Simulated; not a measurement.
# K started in the widest void in zincblende InP, 65 atoms, charge +1, part 2 of 4

unnamed code, PAW. Earlier steps stand in the parts before.

**3. HSE06 on the final geometry**

in.yaml reads:

```yaml
crystal:
  lattice:
    - [11.756020, 0.000000, 0.000000]
    - [0.000000, 11.756020, 0.000000]
    - [0.000000, 0.000000, 11.756020]
  atoms:
    - { symbol: In, position: [0.000826, 0.000642, 0.000991] }
    - { symbol: In, position: [0.996674, 0.996437, 0.497641] }
    - { symbol: In, position: [0.996804, 0.497413, 0.996862] }
    - { symbol: In, position: [0.999515, 0.500209, 0.500643] }
    - { symbol: In, position: [0.497687, 0.996508, 0.996787] }
    - { symbol: In, position: [0.500370, 0.999336, 0.500573] }
    - { symbol: In, position: [0.500326, 0.500100, 0.999923] }
    - { symbol: In, position: [0.515586, 0.515141, 0.515655] }
    - { symbol: In, position: [0.249980, 0.249786, 0.000160] }
    - { symbol: In, position: [0.235439, 0.235230, 0.515545] }
    - { symbol: In, position: [0.251909, 0.752950, 0.997190] }
    - { symbol: In, position: [0.249787, 0.750380, 0.500614] }
    - { symbol: In, position: [0.753138, 0.251706, 0.997111] }
    - { symbol: In, position: [0.750703, 0.249521, 0.500598] }
    - { symbol: In, position: [0.749355, 0.749149, 0.001207] }
    - { symbol: In, position: [0.753584, 0.753442, 0.498099] }
    - { symbol: In, position: [0.249909, 0.999647, 0.250096] }
    - { symbol: In, position: [0.251719, 0.996745, 0.753550] }
    - { symbol: In, position: [0.235474, 0.514958, 0.236017] }
    - { symbol: In, position: [0.249856, 0.500183, 0.750686] }
    - { symbol: In, position: [0.753230, 0.996734, 0.251801] }
    - { symbol: In, position: [0.749415, 0.000788, 0.749615] }
    - { symbol: In, position: [0.750687, 0.500098, 0.249947] }
    - { symbol: In, position: [0.753558, 0.497884, 0.753734] }
    - { symbol: In, position: [0.999883, 0.249702, 0.250082] }
    - { symbol: In, position: [0.996901, 0.251536, 0.753554] }
    - { symbol: In, position: [0.996941, 0.752992, 0.251878] }
    - { symbol: In, position: [0.001000, 0.749284, 0.749651] }
    - { symbol: In, position: [0.515193, 0.235218, 0.236008] }
    - { symbol: In, position: [0.500385, 0.249619, 0.750736] }
    - { symbol: In, position: [0.500336, 0.750389, 0.249957] }
    - { symbol: In, position: [0.497917, 0.753303, 0.753681] }
    - { symbol: P, position: [0.125414, 0.125164, 0.125509] }
    - { symbol: P, position: [0.114421, 0.114233, 0.634754] }
    - { symbol: P, position: [0.114823, 0.634279, 0.114746] }
    - { symbol: P, position: [0.125276, 0.624330, 0.624715] }
    - { symbol: P, position: [0.634499, 0.114590, 0.114710] }
    - { symbol: P, position: [0.624512, 0.125103, 0.624674] }
    - { symbol: P, position: [0.624526, 0.624300, 0.125533] }
    - { symbol: P, position: [0.635891, 0.635812, 0.635952] }
    - { symbol: P, position: [0.375058, 0.374914, 0.123804] }
    - { symbol: P, position: [0.374912, 0.374686, 0.626629] }
    - { symbol: P, position: [0.374870, 0.874756, 0.125357] }
    - { symbol: P, position: [0.374800, 0.874888, 0.624929] }
    - { symbol: P, position: [0.874950, 0.374597, 0.125319] }
    - { symbol: P, position: [0.875005, 0.374646, 0.624942] }
    - { symbol: P, position: [0.875004, 0.874722, 0.123810] }
    - { symbol: P, position: [0.875094, 0.874884, 0.626505] }
    - { symbol: P, position: [0.375119, 0.123357, 0.375124] }
    - { symbol: P, position: [0.374764, 0.125080, 0.875030] }
    - { symbol: P, position: [0.375051, 0.626447, 0.375161] }
    - { symbol: P, position: [0.374906, 0.624467, 0.875133] }
    - { symbol: P, position: [0.874860, 0.125034, 0.374854] }
    - { symbol: P, position: [0.874880, 0.123501, 0.875215] }
    - { symbol: P, position: [0.875031, 0.624563, 0.374984] }
    - { symbol: P, position: [0.875092, 0.626154, 0.875241] }
    - { symbol: P, position: [0.123486, 0.374978, 0.375106] }
    - { symbol: P, position: [0.125314, 0.374527, 0.874973] }
    - { symbol: P, position: [0.125304, 0.874600, 0.374883] }
    - { symbol: P, position: [0.123750, 0.874686, 0.875253] }
    - { symbol: P, position: [0.626670, 0.374851, 0.375178] }
    - { symbol: P, position: [0.624681, 0.374763, 0.875059] }
    - { symbol: P, position: [0.624757, 0.874890, 0.374948] }
    - { symbol: P, position: [0.626361, 0.874763, 0.875158] }
    - { symbol: K, position: [0.375362, 0.375163, 0.375737] }
  symmetry: { detect: false }
kpoints:
  mp_grid: { grid: [1, 1, 1], shift: [0.25, 0.25, 0.25] }
hamiltonian:
  xc: hse06
total_charge: 1
scf:
  occupations: { method: fermi_dirac, width: 0.01 }
output:
  forces: true
  eigenvalues: true
  populations: true
  charged_corrections: { epsilon: 12.5 }
  eigenstates: { kpoints: [[0.25, 0.25, 0.25]], e_range: [-6.0, 6.0], localisation: true }
```

Command:

```bash
> dft run in.yaml --threads 4 --pin off --max-ram 38950MiB --runs-dir r --events-out ev --progress --plain --backend cuda --devices 0, --max-vram 37GiB
```

The program printed:

```text
Pseudopotentials: kind: paw
Functional definition: HSE06
  parameter a = 0.25
  parameter omega = 0.11/bohr
  exchange = pbe_x - a*pbe_x_sr(omega) + a*exact_x_sr(omega)
  correlation = pbe_c
Crystal: 65 atoms, lattice volume = 1624.729 Å³
Basis set: ecut = 420 eV, 31559 PW (Γ), exchange–correlation on 160×160×160 points (8 copies of the dense FFT grid, shifted against one another)
Bands: 357, of which v1, the nominal top of the filled ones, is band 292 counted from 1 (291 counted from 0)
Symmetry: 1 space group operations
k-points: 1
Non-local potential: In, projectors of the file, l = 0: 2, l = 1: 2, l = 2: 2, l = 3: 2
Non-local potential: P, projectors of the file, l = 0: 2, l = 1: 2, l = 2: 2
Non-local potential: K, projectors of the file, l = 0: 3, l = 1: 2, l = 2: 2
PAW form: soft (Blöchl's): semilocal exchange-correlation on the pseudo side does not see the compensation charge
PAW frozen core: In, regenerated for the run's functional, and the local potential with it (the file was generated under x = pbe(κ = 0.804, μ = 0.2195149727645171), c = pbe(β = 0.06672455060314922))
PAW frozen core: P, regenerated for the run's functional, and the local potential with it (the file was generated under x = pbe(κ = 0.804, μ = 0.2195149727645171), c = pbe(β = 0.06672455060314922))
PAW frozen core: K, regenerated for the run's functional, and the local potential with it (the file was generated under x = pbe(κ = 0.804, μ = 0.2195149727645171), c = pbe(β = 0.06672455060314922))
PAW one-centre angular grid: In, 590 points (default); XC on 64 Gauss nodes
PAW one-centre angular grid: P, 110 points (default); XC on 64 Gauss nodes
PAW one-centre angular grid: K, 110 points (default); XC on 64 Gauss nodes
Initial density: superposition of atomic densities (neutral atoms scaled as one to the charged cell's electrons: chi_scale 0, normalization atom), corrected by the library's trained network
Initial wavefunctions: pseudopotential atomic-orbital guess
Functional: x = pbe(κ = 0.804, μ = 0.2195149727645171), c = pbe(β = 0.06672455060314922), warm-up for x = pbe(κ = 0.804, μ = 0.2195149727645171) + 0.25 (exact − pbe) at short range (hse, ω = 0.20786987370883472 Å⁻¹), c = pbe(β = 0.06672455060314922); HSE06 as pw.x's `hse` composes it (authors' and Libxc's form: `xc: wpbeh`)
SCF iter   1: F=—  HF=-204871.268058 eV  |F-HF|=—  |Δ(HF+E_count)|=         —  Δρ=5.14e-3  dr2=6.20e-1  ethr=1.77e-3  ⟨swp⟩=14.0  Hψ=1972  notcnv=0
preconditioner: auto → none  [insulator: Δε(μ)=1.658 eV  Ē_g=13.417 eV  σ=0.010 eV  W_gap=1.00  n_scr=340 (ndim 8)  ℏωp=22.2 eV  f_vac=0.019  D(μ)=0.00/eV (n_scr^D=0)]
SCF iter   2: F=—  HF=-204871.113173 eV  |F-HF|=—  |Δ(HF+E_count)|=   1.55e-1  Δρ=1.46e-3  dr2=1.40e-1  ethr=1.06e-4  ⟨swp⟩=20.0  Hψ=1345  notcnv=3
SCF iter   3: F=—  HF=-204871.106944 eV  |F-HF|=—  |Δ(HF+E_count)|=   6.23e-3  Δρ=9.05e-4  dr2=1.30e-1  ethr=2.40e-5  ⟨swp⟩=12.0  Hψ=1145  notcnv=0  defer=7
SCF iter   4: F=—  HF=-204871.087990 eV  |F-HF|=—  |Δ(HF+E_count)|=   1.90e-2  Δρ=4.86e-4  dr2=1.31e-2  ethr=2.22e-5  ⟨swp⟩=20.0  Hψ=851  notcnv=1
SCF iter   5: F=—  HF=-204871.088762 eV  |F-HF|=—  |Δ(HF+E_count)|=   7.72e-4  Δρ=2.57e-4  dr2=2.10e-3  ethr=2.25e-6  ⟨swp⟩=15.0  Hψ=1221  notcnv=0  defer=4
SCF iter   6: F=—  HF=-204871.088543 eV  |F-HF|=—  |Δ(HF+E_count)|=   2.19e-4  Δρ=1.26e-4  dr2=9.38e-4  ethr=3.60e-7  ⟨swp⟩=8.0  Hψ=847  notcnv=0  defer=3
SCF iter   7: F=-204871.088161 eV  HF=-204871.088410 eV  |F-HF|=2.49e-4  |Δ(HF+E_count)|=   1.32e-4  Δρ=7.32e-5  dr2=2.77e-4  ethr=1.61e-7  ⟨swp⟩=5.0  Hψ=680  notcnv=0  defer=3
SCF 1 stopped early in 7 iterations: F = -204871.088161 eV  dr2 = 2.77e-4
Initial density: handed on by an earlier stage of this run
Initial wavefunctions: those handed on with the density
Functional: x = pbe(κ = 0.804, μ = 0.2195149727645171) + 0.25 (exact − pbe) at short range (hse, ω = 0.20786987370883472 Å⁻¹), c = pbe(β = 0.06672455060314922); HSE06 as pw.x's `hse` composes it (authors' and Libxc's form: `xc: wpbeh`)
Exchange kernel: α = 0.2500, screened, ω = 0.2079 Å⁻¹, Wigner–Seitz truncation, v(0) = 972.5779 eV·Å³, q-mesh 1×1×1, nearest image of the exchange supercell L = 11.76 Å, pair-density grid 54×54×54, without the augmentation charges, whose exchange is taken in its separable form (sized by the pseudopotential files, 80×80×80 at the most)
Frozen-core exchange: fock
SCF iter   1: F=—  HF=-205016.639131 eV  |F-HF|=—  |Δ(HF+E_count)|=         —  Δρ=5.33e-3  dr2=2.85e-1  ethr=4.75e-7  ⟨swp⟩=14.0  Hψ=2301  notcnv=0
preconditioner: auto → none  [insulator: Δε(μ)=2.430 eV  Ē_g=15.278 eV  σ=0.010 eV  W_gap=1.00  n_scr=340 (ndim 8)  ℏωp=22.2 eV  f_vac=0.014  D(μ)=0.00/eV (n_scr^D=0)]
SCF iter   2: F=—  HF=-205016.574327 eV  |F-HF|=—  |Δ(HF+E_count)|=   6.48e-2  Δρ=1.82e-3  dr2=8.30e-2  ethr=4.75e-7  ⟨swp⟩=6.0  Hψ=1540  notcnv=0
SCF iter   3: F=—  HF=-205016.598576 eV  |F-HF|=—  |Δ(HF+E_count)|=   2.42e-2  Δρ=1.03e-3  dr2=2.04e-1  ethr=4.75e-7  ⟨swp⟩=8.0  Hψ=1633  notcnv=0  recentre
SCF iter   4: F=—  HF=-205016.565514 eV  |F-HF|=—  |Δ(HF+E_count)|=   3.31e-2  Δρ=1.98e-4  dr2=2.29e-2  ethr=4.75e-7  ⟨swp⟩=7.0  Hψ=1562  notcnv=0
SCF iter   5: F=—  HF=-205016.755611 eV  |F-HF|=—  |Δ(HF+E_count)|=   1.90e-1  Δρ=7.91e-4  dr2=7.58e-3  ethr=1.13e-7  ⟨swp⟩=8.0  Hψ=1656  notcnv=0
SCF iter   6: F=—  HF=-205016.753512 eV  |F-HF|=—  |Δ(HF+E_count)|=   2.10e-3  Δρ=8.09e-5  dr2=7.43e-4  ethr=1.13e-7  ⟨swp⟩=5.0  Hψ=1057  notcnv=0
SCF iter   7: F=—  HF=-205016.757556 eV  |F-HF|=—  |Δ(HF+E_count)|=   4.04e-3  Δρ=1.42e-4  dr2=3.27e-4  ethr=3.74e-8  ⟨swp⟩=6.0  Hψ=1476  notcnv=0
iter 8 solved again at ethr=1.54e-9 eV; its pass at ethr=3.74e-8 eV (dr2=9.01e-6 eV) is discarded
SCF iter   8: F=-205016.757449 eV  HF=-205016.757453 eV  |F-HF|=4.42e-6  |Δ(HF+E_count)|=   1.03e-4  Δρ=2.75e-5  dr2=2.64e-5  ethr=1.54e-9  ⟨swp⟩=4.0  Hψ=1563  notcnv=0
SCF 2 stopped early in 8 iterations: F = -205016.757449 eV  dr2 = 2.64e-5
  Residual-converged pass: ⟨swp⟩=4.0  Hψ=989  notcnv=0  max |occ|·‖R‖ = 6.5e-6 eV (tolerance 6.7e-6 eV)  dr2=2.63e-5  dr2_onsite=1.11e-6  max |Δocc| = 0.0e0
hybrid outer 1: dexx = +2.110e-1 eV, tail = 2.54e-4 eV
SCF iter   1: F=—  HF=-205016.751989 eV  |F-HF|=—  |Δ(HF+E_count)|=         —  Δρ=3.76e-5  dr2=2.51e-5  ethr=2.18e-7  ⟨swp⟩=12.0  Hψ=947  notcnv=0
preconditioner: auto → none  [insulator: Δε(μ)=2.469 eV  Ē_g=15.248 eV  σ=0.010 eV  W_gap=1.00  n_scr=340 (ndim 8)  ℏωp=22.2 eV  f_vac=0.016  D(μ)=0.00/eV (n_scr^D=0)]
SCF iter   2: F=—  HF=-205016.751994 eV  |F-HF|=—  |Δ(HF+E_count)|=   4.45e-6  Δρ=1.14e-5  dr2=1.33e-5  ethr=3.83e-9  ⟨swp⟩=4.0  Hψ=1041  notcnv=0
SCF iter   3: F=—  HF=-205016.751992 eV  |F-HF|=—  |Δ(HF+E_count)|=   2.01e-6  Δρ=7.34e-6  dr2=1.62e-6  ethr=1.80e-9  ⟨swp⟩=3.0  Hψ=691  notcnv=0
SCF iter   4: F=—  HF=-205016.751997 eV  |F-HF|=—  |Δ(HF+E_count)|=   5.58e-6  Δρ=6.61e-6  dr2=7.83e-7  ethr=1.52e-10  ⟨swp⟩=7.0  Hψ=1388  notcnv=0  defer=6
SCF iter   5: F=—  HF=-205016.751997 eV  |F-HF|=—  |Δ(HF+E_count)|=   2.02e-7  Δρ=1.56e-6  dr2=7.19e-8  ethr=1.28e-10  ⟨swp⟩=5.0  Hψ=727  notcnv=0  defer=3
SCF iter   6: F=-205016.751997 eV  HF=-205016.751997 eV  |F-HF|=1.36e-8  |Δ(HF+E_count)|=   1.23e-7  Δρ=9.60e-7  dr2=1.72e-8  ethr=9.27e-12  ⟨swp⟩=6.0  Hψ=1072  notcnv=0  defer=24
SCF 3 converged in 6 iterations: F = -205016.751997 eV  dr2 = 1.72e-8
  Residual-converged pass: ⟨swp⟩=3.0  Hψ=686  notcnv=0  max |occ|·‖R‖ = 2.5e-6 eV (tolerance 2.5e-6 eV)  dr2=1.71e-8  dr2_onsite=1.44e-9  max |Δocc| = 0.0e0
[... from here the SCF cycle lines were not kept, up to the last twenty ...]
hybrid outer 2: dexx = +6.316e-6 eV, tail = 6.96e-8 eV, Δε = 2.29e-3 eV (about 5.82e-5 eV left of the loop's levels), ΔF = 2.59e-3 eV/Å (tail 4.05e-4)
NSCF: frozen V_eff on 1 k-points
hybrid SCF converged: 2 outer / 14 inner (+7 warm-up), last move |dexx| = 6.32e-6 eV, tail = 6.96e-8 eV
Stability not checked: this state was not tested for a lower state beside it, because the functional holds exact exchange (a hybrid, or Hartree-Fock), whose exchange loop this test does not read (fock_operator; see scf.lower_state_search)
Free energy (F): -205016.751997 eV
Harris-Foulkes:  -205016.751997 eV  (|F-HF|=1.36e-8)
Internal energy: -205016.751997 eV  (E = F + TS)
E sigma→0 (E₀):  -205016.751997 eV
Fermi energy:    7.659644 eV
--- Per-component energies (eV) ---
  E_band       = -2634.158760
  E_kinetic    = 10287.759503
  E_local      = -45215.668839  (includes V_loc(G=0)·N_el)
  E_nonlocal   = 12849.742465
  E_hartree    = 17871.972806
  E_xc         = -7168.667738
  E_vxc        = -4233.984524  (∫ρ·V_xc dr)
  E_exx        = -1318.112336  (= α·E_x^exact, valence–valence)
  E_paw        = -152661.897833  (= ΣΔE_a)
  E_vpaw       = -9429.735472  (= ΣTr[D̂ρ^β])
  E_aug_tail   = 0.000953  (compensation charges beyond the density's cutoff)
  E_ewald      = -39675.678317
  E_core_change = 13.797323  (= ΣΔE_core)
  E_smearing   = -0.000000  (= −TS)
  E_closure    = 0.000016  (closes the sum)
  E_deformation_potential = 13.195133  (in the stress; not in F)
  Σ components = -205016.751997   (vs F -205016.751997, Δ=2.91e-11)
--- Forces (eV/Å), atoms counted from 1 ---
  atom   1  In    -0.00059502    -0.00349347    -0.00309188
  atom   2  In    -0.00479350    -0.00706028     0.01255521
  atom   3  In    -0.00114400     0.01609715    -0.01065296
  atom   4  In     0.00155720    -0.00212854    -0.00978394
  atom   5  In     0.01482508    -0.00128810    -0.00695265
  atom   6  In    -0.00072410     0.00298142    -0.00639739
  atom   7  In     0.00380161     0.00515597    -0.01348093
  atom   8  In    -0.00428802     0.00725265    -0.00371394
  atom   9  In    -0.00214373    -0.00384554    -0.00732507
  atom  10  In    -0.00083437     0.00356150    -0.01800560
  atom  11  In    -0.01046453     0.00746011    -0.00980727
  atom  12  In    -0.00246115    -0.00321922    -0.00180881
  atom  13  In     0.00581419    -0.01137215    -0.01032856
  atom  14  In    -0.01033069    -0.00034501    -0.00326569
  atom  15  In     0.00178306    -0.00081507    -0.01254640
  atom  16  In     0.00389941     0.00378467     0.00578411
  atom  17  In     0.00090519     0.00063821    -0.00906943
  atom  18  In    -0.01364418    -0.00416899    -0.00266475
  atom  19  In     0.00462401     0.00841827    -0.01844448
  atom  20  In    -0.00936191    -0.00203953    -0.00101790
  atom  21  In     0.00149633     0.00163102    -0.01756163
  atom  22  In    -0.00266132    -0.00834773    -0.00611050
  atom  23  In    -0.00367427     0.00830154    -0.00838362
  atom  24  In     0.00263809     0.01264274    -0.00349872
  atom  25  In     0.00087283    -0.00191847    -0.00980173
  atom  26  In    -0.00429058    -0.01351113    -0.00595948
  atom  27  In     0.00511913    -0.00012349    -0.01898535
  atom  28  In    -0.00723454    -0.00471731    -0.00486074
  atom  29  In     0.00180023     0.01056129    -0.01755358
  atom  30  In    -0.00284647    -0.00805876    -0.00410083
  atom  31  In     0.00686380     0.00256625    -0.00721564
  atom  32  In     0.01159673     0.00817027     0.00160807
  atom  33  P     -0.00749952    -0.00343090     0.00114845
  atom  34  P      0.04716257     0.04927614    -0.03281768
  atom  35  P      0.02769375    -0.03459584     0.05285573
  atom  36  P      0.00159622     0.00891835     0.00931864
  atom  37  P     -0.03465469     0.03007695     0.04961239
  atom  38  P      0.00913426    -0.00076272     0.00907850
  atom  39  P      0.00703318     0.00362216     0.00216059
  atom  40  P     -0.04531602    -0.05633173    -0.04077115
  atom  41  P      0.00089597    -0.00738173     0.00139271
  atom  42  P      0.00622736     0.00453561     0.03329140
  atom  43  P     -0.00274085    -0.00343583    -0.00108800
  atom  44  P      0.00373751    -0.00399946     0.01131412
  atom  45  P     -0.00158982    -0.00249411     0.00027313
  atom  46  P      0.00115190     0.00356342     0.01404614
  atom  47  P     -0.00101002     0.00437697     0.01909817
  atom  48  P      0.00265543     0.00460472    -0.01660142
  atom  49  P     -0.01072831    -0.02271497     0.02161825
  atom  50  P      0.00295887    -0.00252208     0.00378700
  atom  51  P     -0.00409044     0.00996069     0.01000373
  atom  52  P      0.00490708     0.00703653     0.00605335
  atom  53  P      0.00075529    -0.00731870     0.00167005
  atom  54  P      0.00277438     0.01900471     0.00397109
  atom  55  P     -0.00183948     0.00620477     0.00899777
  atom  56  P      0.00498031    -0.01667171     0.00841843
  atom  57  P     -0.01644227    -0.01373265     0.02627600
  atom  58  P     -0.00364122     0.00452899     0.00604840
  atom  59  P     -0.00991809     0.00122563     0.00295692
  atom  60  P      0.01739949     0.00571883     0.00332502
  atom  61  P      0.01916332    -0.01389991     0.00414756
  atom  62  P      0.00836453     0.00323373     0.00954917
  atom  63  P      0.00585136    -0.00447276     0.00634337
  atom  64  P     -0.01873059     0.00747966     0.00801144
  atom  65  K     -0.00252538    -0.00256319    -0.01122453
  max |Σ_I F_I| component: 1.90e-4 eV/Å
--- Charged-cell corrections in eV (Makov–Payne, q = +1.000 e, ε = 12.500) ---
  F (periodic)     = -205016.751997  (uncorrected; the corrections below are reported, never added to it)
  E_corr1          = +0.139013  (monopole, q²α_M/2εL)
  F Makov-Payne    = -205016.612983  (F + E_corr1; no measured alignment; for a localised charge, not one spread in a band: unchecked)
--- Band table (eV) ---
  k-point 0: bands = [... 280 lower levels ..., "5.6197", "5.6429", "5.6587", "5.6607", "5.6827", "5.7209", "5.7216", "5.9466", "5.9471", "5.9892", "6.4195", "6.4221", "8.8915", "8.9994", "9.2913", "9.2915", "9.4019", "9.5598", "9.6265", "9.6275", "9.6699", "9.7669", "9.7675", "9.8771", ... 53 higher levels ...]
--- Löwdin populations: 65 sites ---
  site symbol       q [e]
     0     In     12.6361
     1     In     12.6400
     2     In     12.6400
     3     In     12.6431
     4     In     12.6400
     5     In     12.6430
     6     In     12.6430
     7     In     12.6834
     8     In     12.6418
     9     In     12.6812
    10     In     12.6410
    11     In     12.6426
    12     In     12.6410
    13     In     12.6426
    14     In     12.6359
    15     In     12.6403
    16     In     12.6417
    17     In     12.6411
    18     In     12.6822
    19     In     12.6425
    20     In     12.6410
    21     In     12.6359
    22     In     12.6425
    23     In     12.6402
    24     In     12.6418
    25     In     12.6411
    26     In     12.6410
    27     In     12.6359
    28     In     12.6819
    29     In     12.6426
    30     In     12.6426
    31     In     12.6402
    32      P      5.2927
    33      P      5.2795
    34      P      5.2797
    35      P      5.2928
    36      P      5.2796
    37      P      5.2928
    38      P      5.2928
    39      P      5.2776
    40      P      5.3525
    41      P      5.3539
    42      P      5.2911
    43      P      5.2911
    44      P      5.2911
    45      P      5.2911
    46      P      5.2909
    47      P      5.2905
    48      P      5.3523
    49      P      5.2912
    50      P      5.3535
    51      P      5.2911
    52      P      5.2911
    53      P      5.2910
    54      P      5.2911
    55      P      5.2905
    56      P      5.3523
    57      P      5.2912
    58      P      5.2911
    59      P      5.2910
    60      P      5.3533
    61      P      5.2911
    62      P      5.2911
    63      P      5.2905
    64      K      8.1674
  spilling = 0.002603 (of n_electrons = 584.000000)
```

Wall time 55 s (1 × NVIDIA H100 80GB HBM3 with 4 threads of AMD EPYC 7R13, shared host); peak host memory 4.3 GiB.

At the single k point (¼, ¼, ¼) the filled levels end at 6.422 eV and the empty ones begin at 8.891 eV, a spacing of 2.47 eV. This point lies off Γ, so the spacing can exceed the gap by much.

The states next to the gap (eigenstates.tsv), from the top filled level:

| level (eV) | spin | filling | atoms sharing it | main element | its share | largest atom |
| --- | --- | --- | --- | --- | --- | --- |
| -0.47 | both | 2.00 | 43.1 | P | 0.76 | – |
| -0.43 | both | 2.00 | 43.5 | P | 0.76 | – |
| 0.00 | both | 2.00 | 47.4 | P | 0.79 | – |
| 0.00 | both | 2.00 | 47.4 | P | 0.79 | – |
| 2.47 | both | 0.00 | 37.2 | In | 0.50 | – |
| 2.58 | both | 0.00 | 42.7 | In | 0.50 | – |
| 2.87 | both | 0.00 | 50.3 | In | 0.56 | – |
| 2.87 | both | 0.00 | 50.3 | In | 0.56 | – |

The largest force by HSE06 is only 0.08 eV/Å (on P40), so the positions lie close to this level's own in this cell.

(Continued in part 3 of 4.)
